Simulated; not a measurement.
A first try at an atomisation energy of C₂H₇BrSi, SMILES [SiH3]CCBr, using the Python package of the program (0.2.0).

Notebook, run cell by cell (the value of a cell's last expression is shown):

```python
from collections import Counter

import dft as az
```

```python
def single_point(molecule, charge=0, unpaired=0):
    calc = molecule.calculation().basis("def2-SVPD").functional("PBE0")
    if charge:
        calc = calc.charge(charge)
    if unpaired:
        calc = calc.spin("collinear", total=unpaired)
    report = calc.run(threads=1, backend="cpu").report
    if report["published_state_doubts"]:
        print("  doubts:", report["published_state_doubts"])
    return report["free_energy_ev"]
```

```python
GEOMETRY = """
Si    0.07640    1.49230    0.12510
C    -0.57620   -0.22980    0.18390
C     0.41760   -1.25080   -0.28970
Br   -0.23780   -3.03090   -0.15080
H     0.40150    1.87770   -1.29880
H    -1.03440    2.47870    0.57860
H     1.25240    1.69740    0.97970
H    -0.83940   -0.42960    1.20840
H    -1.47510   -0.29160   -0.38510
H     0.74070   -1.11450   -1.29930
H     1.33980   -1.25590    0.36860
"""

system = az.Crystal.molecule()
for line in GEOMETRY.strip().splitlines():
    symbol, *xyz = line.split()
    system = system.atom(symbol, [float(v) for v in xyz])
```

```python
unpaired = {"Si": 2, "C": 2, "Br": 1, "H": 1}
counts = Counter(site.symbol for site in system.cartesian_sites)
atom_energy = {s: single_point(az.Crystal.molecule().atom(s, (0, 0, 0)), 0, unpaired[s]) for s in counts}
whole = single_point(system, 0, 0)
for s, e in atom_energy.items():
    print(f"{s:2s} x{counts[s]}  {e:14.5f} eV")
print(f"C2H7BrSi: {whole:.5f} eV")
split = sum(counts[s] * e for s, e in atom_energy.items()) - whole
print(f"atomisation energy (no zero-point term): {split:.3f} eV, {split / sum(counts.values()):.3f} eV an atom")
```

    Traceback (most recent call last):
      File "<cell 4>", line 3, in <module>
        atom_energy = {s: single_point(az.Crystal.molecule().atom(s, (0, 0, 0)), 0, unpaired[s]) for s in counts}
                          ~~~~~~~~~~~~^^^^^^^^^^^^^^^^^^^^^^^^^^^^^^^^^^^^^^^^^^^^^^^^^^^^^^^^^^
      File "<cell 2>", line 2, in single_point
        calc = molecule.calculation().basis("def2-SVPD").functional("PBE0")
               ~~~~~~~~~~~~~~~~~~~~~~~~~~~~^^^^^^^^^^^^^
      ...
    dft.errors.InputError: .basis: cutoff (an energy: a number in eV, or e.g. 30 * az.Ry) is a number, got 'def2-SVPD'

Why does it end like this?

The fault: the basis name must go under gaussian=. The change:

```diff
--- before
+++ after
@@
 def single_point(molecule, charge=0, unpaired=0):
-    calc = molecule.calculation().basis("def2-SVPD").functional("PBE0")
+    calc = molecule.calculation().basis(gaussian="def2-SVPD").functional("PBE0")
     if charge:
```

Notebook, run cell by cell (the value of a cell's last expression is shown):

(earlier cells as before)

**Cell 2**
```python
def single_point(molecule, charge=0, unpaired=0):
    calc = molecule.calculation().basis(gaussian="def2-SVPD").functional("PBE0")
    if charge:
        calc = calc.charge(charge)
    if unpaired:
        calc = calc.spin("collinear", total=unpaired)
    report = calc.run(threads=1, backend="cpu").report
    if report["published_state_doubts"]:
        print("  doubts:", report["published_state_doubts"])
    return report["free_energy_ev"]
```

**Cell 3**
```python
GEOMETRY = """
Si    0.07640    1.49230    0.12510
C    -0.57620   -0.22980    0.18390
C     0.41760   -1.25080   -0.28970
Br   -0.23780   -3.03090   -0.15080
H     0.40150    1.87770   -1.29880
H    -1.03440    2.47870    0.57860
H     1.25240    1.69740    0.97970
H    -0.83940   -0.42960    1.20840
H    -1.47510   -0.29160   -0.38510
H     0.74070   -1.11450   -1.29930
H     1.33980   -1.25590    0.36860
"""

system = az.Crystal.molecule()
for line in GEOMETRY.strip().splitlines():
    symbol, *xyz = line.split()
    system = system.atom(symbol, [float(v) for v in xyz])
```

**Cell 4**
```python
unpaired = {"Si": 2, "C": 2, "Br": 1, "H": 1}
counts = Counter(site.symbol for site in system.cartesian_sites)
atom_energy = {s: single_point(az.Crystal.molecule().atom(s, (0, 0, 0)), 0, unpaired[s]) for s in counts}
whole = single_point(system, 0, 0)
for s, e in atom_energy.items():
    print(f"{s:2s} x{counts[s]}  {e:14.5f} eV")
print(f"C2H7BrSi: {whole:.5f} eV")
split = sum(counts[s] * e for s, e in atom_energy.items()) - whole
print(f"atomisation energy (no zero-point term): {split:.3f} eV, {split / sum(counts.values()):.3f} eV an atom")
```
Output:
```text
Si x1     -7868.24738 eV
C  x2     -1027.54175 eV
Br x1    -70028.57656 eV
H  x7       -13.61361 eV
C2H7BrSi: -80085.58075 eV
atomisation energy (no zero-point term): 38.378 eV, 3.489 eV an atom
```

What to keep in mind:
- Total energies depend on the basis set; only differences at equal settings carry meaning.
- The geometry is a force-field or estimated start, not a minimum of this method, and the basis set is short of its limit. All parts are taken at fixed geometry, without zero-point energy.
- The spin-orbit lowering of heavy atoms is left out.
- Hardware and time: 8.1 s on 1 thread of Arm Neoverse V1, with other jobs on the host, peak memory 0.42 GiB.
